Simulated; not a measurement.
# LiBSbO4 (element-swapped structure, charge -1): how the settings move a single-point run

Aim: see which settings change the result for LiBSbO4 (element-swapped structure, charge -1), by how much, and at what cost.

Program: an electronic-structure code. Level of theory: reference: DFT PBE, plane waves, PAW, scalar-relativistic, no spin polarisation. These are calculated values, not measurements.

### 1 The system as given

Symmetry: I-4, No. 82, tetragonal system. The conventional cell has a = 4.787 Å, b = 4.787 Å, c = 7.338 Å, α = 90.00°, β = 90.00°, γ = 90.00°. B (site symmetry -4) is surrounded by 4 O at 1.57 Å. Around O (site symmetry 1) lie 1 B at 1.57 Å and 1 Sb at 1.86 Å and 1 Li at 2.12 Å. Around Sb (site symmetry -4) lie 4 O at 1.86 Å. Li (site symmetry -4) has 4 O at 2.12 Å as nearest neighbours.

Structure file:

```
B O Sb Li
1.0
     0.00000    4.78654    0.00000
     4.78654    0.00000    0.00000
     2.39327    2.39327   -3.66891
B O Sb Li
1 4 1 1
Direct
  0.75000 0.25000 0.50000
  0.41770 0.30120 0.73580
  0.69880 0.15350 0.26420
  0.84650 0.96300 0.73580
  0.03700 0.58230 0.26420
  0.00000 0.00000 0.00000
  0.50000 0.50000 0.00000
```

### 2 The reference run

File input.yaml:

```yaml
crystal:
  lattice:
    - [0.0, 4.786544, 0.0]
    - [4.786544, 0.0, 0.0]
    - [2.393272, 2.393272, -3.668911]
  atoms:
    - { symbol: B, position: [0.75, 0.25, 0.5] }
    - { symbol: O, position: [0.4177, 0.3012, 0.7358] }
    - { symbol: O, position: [0.6988, 0.1535, 0.2642] }
    - { symbol: O, position: [0.8465, 0.963, 0.7358] }
    - { symbol: O, position: [0.037, 0.5823, 0.2642] }
    - { symbol: Sb, position: [0.0, 0.0, 0.0] }
    - { symbol: Li, position: [0.5, 0.5, 0.0] }
  symmetry: { tolerance: 0.0003 }
kpoints:
  mp_grid: { grid: [5, 5, 5], shift: [0, 0, 0] }
magnetization:
  spin_polarized: false
scf:
  occupations: { method: fermi_dirac, width: 0.0211 }
hamiltonian:
  pseudopotentials: { kind: paw }
  xc: pbe
total_charge: -1
basis:
  ecutwfc: 420
output:
  forces: true
  stress: true
  eigenvalues: true
```

Launch:

```
$ dft run input.yaml --threads 1 --pin off --max-ram 2560MiB --backend cpu --events-out ev --progress --plain --runs-dir out
```

The log of the run (excerpt; [...] marks lines left out):

```text
Warning: RAYON_NUM_THREADS=1 ignored (pool sized by the plan → 1); use --threads N
[...]
Pseudopotentials: kind: paw
Pseudopotential: B, paw, valence charge 3, recommended cutoff 420 eV (normal), B.paw
Pseudopotential: O, paw, valence charge 6, recommended cutoff 420 eV (normal), O.paw
Pseudopotential: Sb, paw, valence charge 15, recommended cutoff 420 eV (normal), Sb.paw
Pseudopotential: Li, paw, valence charge 3, recommended cutoff 420 eV (normal), Li.paw
Functional definition: PBE
[...]
Crystal: 7 atoms, lattice volume = 84.058 Å³
Basis set: ecut = 420 eV, 1629 PW (Γ), exchange–correlation on 64×64×72 points (8 copies of the dense FFT grid, shifted against one another)
Bands: 30, of which v1, the nominal top of the filled ones, is band 23 counted from 1 (22 counted from 0)
Symmetry: 4 space group operations
Space group: I-4 (ITA 82), of the structure as read, at distance tolerance 1.3e-3 Å
k-points: 21 of 125 (time reversal used)
[...]
SCF iter   1: F=—  HF=-9106.955084 eV  |F-HF|=—  |Δ(HF+E_count)|=         —  Δρ=5.39e-2  dr2=1.91e0  ethr=1.77e-3  ⟨swp⟩=6.0  Hψ=3117  notcnv=0
[...]
SCF iter   8: F=-9106.217955 eV  HF=-9106.217955 eV  |F-HF|=4.87e-9  |Δ(HF+E_count)|=   8.26e-7  Δρ=2.66e-6  dr2=4.23e-9  ethr=2.17e-10  ⟨swp⟩=11.6  Hψ=2823  notcnv=0
[...]
SCF converged after 8 iterations
Free energy (F): -9106.217955 eV
[...]
E sigma→0 (E₀):  -9106.217955 eV
Fermi energy:    10.181421 eV
[...]
--- Forces (eV/Å), atoms counted from 1 ---
  atom   1  B     -0.00000000    -0.00000000     0.00000000
  atom   2  O      2.04894726     6.14226261     3.84227423
  atom   3  O      6.14226261    -2.04894726    -3.84227423
  atom   4  O     -2.04894726    -6.14226261     3.84227423
  atom   5  O     -6.14226261     2.04894726    -3.84227423
  atom   6  Sb    -0.00000000    -0.00000000     0.00000000
  atom   7  Li     0.00000000    -0.00000000     0.00000000
[...]
--- Stress (GPa, compression-positive) ---
       22.466635       0.000010      -0.000000
       -0.000010      22.466635       0.000000
       -0.000000       0.000000      16.791375
  P = ⅓ Tr σ = 20.5749 GPa (205.749 kbar)
--- Band table (eV; the first three rows and the last of 21) ---
[...]
```

Wall time 5.4 s (1 thread of Arm Neoverse V2, shared host); peak memory 0.33 GiB.

### 3 Changed: mp_grid.shift [0.5, 0.5, 0.5], pseudopotentials.kind nc, xc r2scan

Changes to input.yaml since step 2:

```diff
@@ -15,3 +15,3 @@
 kpoints:
-  mp_grid: { grid: [5, 5, 5], shift: [0, 0, 0] }
+  mp_grid: { grid: [5, 5, 5], shift: [0.5, 0.5, 0.5] }
 magnetization:
@@ -21,4 +21,4 @@
 hamiltonian:
-  pseudopotentials: { kind: paw }
-  xc: pbe
+  pseudopotentials: { kind: nc }
+  xc: r2scan
 total_charge: -1
```

Launch:

```
$ dft run input.yaml --threads 1 --pin off --max-ram 2560MiB --backend cpu --events-out ev --progress --plain --runs-dir out
```

The log of the run:

```text
Warning: basis.ecutwfc = 420 eV is below the records' recommended 1290 eV, and the density's cutoff is lower with it unless basis.ecutrho_ratio is high enough to keep the records' density cutoff: compare with a run at a higher cutoff
Warning: crystal.symmetry: narrowed to the stabiliser of the k-point mesh — unitary ops 4 → 2; excluded 2 operations that carry a point of the 5×5×5 mesh (shift [0.5, 0.5, 0.5]) off the mesh (the run samples exactly the mesh kpoints.mp_grid names, as under crystal.symmetry.detect: false, and its converged state has the mesh's symmetry, not the crystal's; ε∞, the Born charges and the force constants of a linear response (`dielectric:` by the response, `phonons.method: dfpt`) are averaged over those of the crystal's operations that the state keeps within a tolerance, where `mesh_tensors`, `unaveraged_element` or `gamma_mean_max_change_ev_ang2` stands beside them; a row that `dielectric.field_direction` solves alone is averaged likewise, with nothing beside; a Γ-centred mesh of equal divisions is mapped onto itself by every operation and keeps the whole group, as does a half-shifted one under kpoints.further_shifts: images)
Warning: RAYON_NUM_THREADS=1 ignored (pool sized by the plan → 1); use --threads N
Engine: dft, aarch64-unknown-linux-gnu
Pseudopotentials: kind: nc
Pseudopotential: B, nc, valence charge 3, recommended cutoff 1160 eV (normal), B.nc.paw
Pseudopotential: O, nc, valence charge 6, recommended cutoff 1290 eV (normal), O.nc.paw
Pseudopotential: Sb, nc, valence charge 15, recommended cutoff 1230 eV (normal), Sb.nc.paw
Pseudopotential: Li, nc, valence charge 3, recommended cutoff 1034.032677 eV (normal), Li.nc.paw
Functional definition: r2SCAN
  parameter k0 = 0.174
  parameter k1 = 0.065
  parameter a1 = 4.9479
  exchange = r2scan_x(k0 = k0, k1 = k1, a1 = a1)
  correlation = r2scan_c
Crystal: 7 atoms, lattice volume = 84.058 Å³
Basis set: ecut = 420 eV, 1629 PW (Γ), exchange–correlation on 128×128×144 points (64 copies of the dense FFT grid, shifted against one another)
Bands: 30, of which v1, the nominal top of the filled ones, is band 23 counted from 1 (22 counted from 0)
Symmetry: 2 space group operations
k-points: 39 of 125 (time reversal used)
Non-local potential: B, projectors of the file, l = 0: 2, l = 1: 2, l = 2: 1
Non-local potential: O, projectors of the file, l = 0: 2, l = 1: 2
Non-local potential: Sb, projectors of the file, l = 0: 3, l = 1: 3, l = 2: 2, l = 3: 1
Non-local potential: Li, projectors of the file, l = 0: 2, l = 1: 2
Initial density: superposition of atomic densities (chi_scale 0.1, normalization cell, long waves kept (reshape's long-wave potential 0.02 eV rms))
Initial wavefunctions: pseudopotential atomic-orbital guess
Functional: x = r2scan, c = r2scan; τ floored in thin density (d = 2e-4 eV/Å³)
SCF iter   1: F=—  HF=-4517.798299 eV  |F-HF|=—  |Δ(HF+E_count)|=         —  Δρ=3.56e-1  dr2=3.15e1  dr2_τ=4.14e2  ethr=3.10e-3  ⟨swp⟩=15.9  Hψ=11822  notcnv=0
preconditioner: auto → none  [insulator: Δε(μ)=0.175 eV  Ē_g=11.352 eV  σ=0.021 eV  W_gap=0.97  n_scr=14 (ndim 8)  ℏωp=20.7 eV  f_vac=0.036  D(μ)=0.05/eV (n_scr^D=0)  ε∞_Penn≈4.3]
SCF iter   2: F=—  HF=-4504.269452 eV  |F-HF|=—  |Δ(HF+E_count)|=    1.35e1  Δρ=1.47e-1  dr2=3.94e0  dr2_τ=8.98e0  ethr=3.10e-3  ⟨swp⟩=7.4  Hψ=5369  notcnv=0  defer=83
SCF iter   3: F=—  HF=-4503.361670 eV  |F-HF|=—  |Δ(HF+E_count)|=   9.08e-1  Δρ=5.94e-2  dr2=5.17e-1  dr2_τ=1.40e0  ethr=3.10e-3  ⟨swp⟩=4.5  Hψ=3052  notcnv=0  defer=44
automatic band count: iteration 3 solves 29 bands in place of 30: the levels show a gap, and the empty bands left out lie too high to hold charge; the band table lists the bands solved (type scf.n_extra_bands for more)
SCF iter   4: F=—  HF=-4503.568324 eV  |F-HF|=—  |Δ(HF+E_count)|=   2.07e-1  Δρ=1.12e-2  dr2=3.74e-2  dr2_τ=7.78e-2  ethr=1.12e-3  ⟨swp⟩=5.2  Hψ=3308  notcnv=0  defer=45
SCF iter   5: F=—  HF=-4503.571918 eV  |F-HF|=—  |Δ(HF+E_count)|=   3.59e-3  Δρ=2.58e-3  dr2=1.28e-3  dr2_τ=4.02e-3  ethr=8.14e-5  ⟨swp⟩=5.3  Hψ=3381  notcnv=0  defer=54
SCF iter   6: F=—  HF=-4503.572832 eV  |F-HF|=—  |Δ(HF+E_count)|=   9.14e-4  Δρ=6.78e-4  dr2=1.63e-4  dr2_τ=2.09e-4  ethr=2.78e-6  ⟨swp⟩=4.0  Hψ=2892  notcnv=0  defer=15
automatic band count: iteration 6 solves 28 bands in place of 29: the levels show a gap, and the empty bands left out lie too high to hold charge; the band table lists the bands solved (type scf.n_extra_bands for more)
SCF iter   7: F=—  HF=-4503.572836 eV  |F-HF|=—  |Δ(HF+E_count)|=   3.53e-6  Δρ=2.38e-4  dr2=2.39e-5  dr2_τ=3.65e-5  ethr=3.55e-7  ⟨swp⟩=4.2  Hψ=2777  notcnv=0  defer=15
SCF iter   8: F=—  HF=-4503.572824 eV  |F-HF|=—  |Δ(HF+E_count)|=   1.23e-5  Δρ=1.34e-4  dr2=1.59e-5  dr2_τ=1.28e-5  ethr=5.19e-8  ⟨swp⟩=4.4  Hψ=3166  notcnv=0  defer=15
SCF iter   9: F=—  HF=-4503.572820 eV  |F-HF|=—  |Δ(HF+E_count)|=   3.71e-6  Δρ=3.36e-5  dr2=7.74e-7  dr2_τ=1.05e-6  ethr=3.46e-8  ⟨swp⟩=3.7  Hψ=2413  notcnv=0  defer=15
SCF iter  10: F=—  HF=-4503.572820 eV  |F-HF|=—  |Δ(HF+E_count)|=   2.61e-7  Δρ=1.42e-5  dr2=1.05e-7  dr2_τ=2.46e-7  ethr=2.17e-10  ⟨swp⟩=19.4  Hψ=10088  notcnv=0
SCF iter  11: F=-4503.572820 eV  HF=-4503.572820 eV  |F-HF|=1.58e-9  |Δ(HF+E_count)|=   1.52e-8  Δρ=3.32e-6  dr2=4.78e-9  dr2_τ=4.89e-9  ethr=2.17e-10  ⟨swp⟩=8.0  Hψ=6152  notcnv=0
SCF 1 converged in 11 iterations: F = -4503.572820 eV  dr2 = 4.78e-9
SCF converged after 11 iterations
Free energy (F): -4503.572820 eV
Harris-Foulkes:  -4503.572820 eV  (|F-HF|=1.58e-9)
Internal energy: -4503.572820 eV  (E = F + TS)
E sigma→0 (E₀):  -4503.572820 eV
Fermi energy:    10.667376 eV
--- Per-component energies (eV) ---
  E_band       = -355.694197
  E_kinetic    = 2670.933078
  E_local      = -4147.669719  (includes V_loc(G=0)·N_el)
  E_nonlocal   = -492.700295
  E_hartree    = 1324.541848
  E_xc         = -1249.337104
  E_vxc        = -1122.833986  (∫ρ·V_xc dr)
  E_vtau       = 87.493911  (kinetic-family band-sum trace: ∫τ·v_τ [+ j·A + Jᵃ·Aᵃ] dr)
  E_ewald      = -2609.340628
  E_smearing   = -0.000000  (= −TS)
  E_closure    = 0.000000  (closes the sum)
  E_deformation_potential = -13.662056  (in the stress; not in F)
  Σ components = -4503.572820   (vs F -4503.572820, Δ=0.00e0)
--- Forces (eV/Å), atoms counted from 1 ---
  atom   1  B      0.00000000     0.00000000    -0.00081095
  atom   2  O      3.64925585     6.17788516     3.81584681
  atom   3  O      6.18073700    -3.64779906    -3.82181185
  atom   4  O     -3.64925585    -6.17788516     3.81584681
  atom   5  O     -6.18073700     3.64779906    -3.82181185
  atom   6  Sb     0.00000000     0.00000000     0.01058121
  atom   7  Li     0.00000000     0.00000000     0.00199713
  max |Σ_I F_I| component: 1.63e-4 eV/Å
--- Stress (GPa, compression-positive) ---
       34.936103      -0.059893       0.000000
       -0.059893      34.872162       0.000000
        0.000000       0.000000      26.195880
  P = ⅓ Tr σ = 32.0014 GPa (320.014 kbar)
--- Band table (eV; the first three rows and the last of 39) ---
  k-point 0: bands = ["-39.1165", "-21.6469", "-21.6288", "-21.3654", "-20.9435", "-20.6036", "-16.8276", "-14.5811", "-14.5351", "-14.1988", "-4.7496", "-1.0769", "-0.8390", "0.2540", "1.2975", "1.3808", "3.1428", "3.6037", "3.6498", "4.0660", "4.3090", "4.4913", "7.6271", "11.9045", "13.4968", "14.2171", "14.7087", "15.4432"]
  k-point 1: bands = ["-39.1067", "-21.5893", "-21.4694", "-21.3500", "-20.8341", "-20.7363", "-16.6229", "-14.6996", "-14.5583", "-14.4026", "-4.4478", "-0.9561", "-0.5371", "-0.1954", "1.5066", "1.8531", "2.8989", "3.2322", "3.4435", "3.9306", "4.3065", "4.3948", "8.4594", "11.9433", "13.0725", "13.2019", "14.6058", "15.6959"]
  k-point 2: bands = ["-39.1238", "-21.6647", "-21.4695", "-21.3725", "-20.9416", "-20.8304", "-16.0738", "-15.2960", "-14.6223", "-14.5937", "-3.8286", "-1.5305", "0.0885", "0.1593", "1.6931", "2.0606", "2.4408", "2.7722", "2.9306", "3.4649", "4.4968", "4.5433", "9.7480", "11.5299", "12.1731", "12.2251", "15.4005", "15.8775"]
  k-point 38: bands = ["-39.1761", "-21.7321", "-21.7011", "-21.2848", "-21.2251", "-21.0857", "-15.8085", "-15.7171", "-14.5705", "-14.4973", "-3.9908", "-2.4156", "0.1816", "0.2298", "1.4814", "1.9043", "2.7756", "2.7852", "3.6131", "3.8642", "4.4098", "4.6353", "9.3340", "11.9842", "12.9541", "13.2617", "14.9053", "15.3918"]
```

Wall time 34 s (1 thread of Arm Neoverse V2, shared host); peak memory 0.43 GiB.

Total energies don't compare across a change of potentials and functional; the pressure goes from 20.6 to 32.0 GPa, the gap on the mesh goes from 1.06 to 1.31 eV and the largest force goes from 7.53 to 8.13 eV/Å. The k-point mesh changed too. The cutoff is far under what these potentials recommend, so these values carry a basis error that can be large. Cost: 11 SCF cycles against 8, 34 s against 5.4 s.

(Part 1 of 2 ends here.)
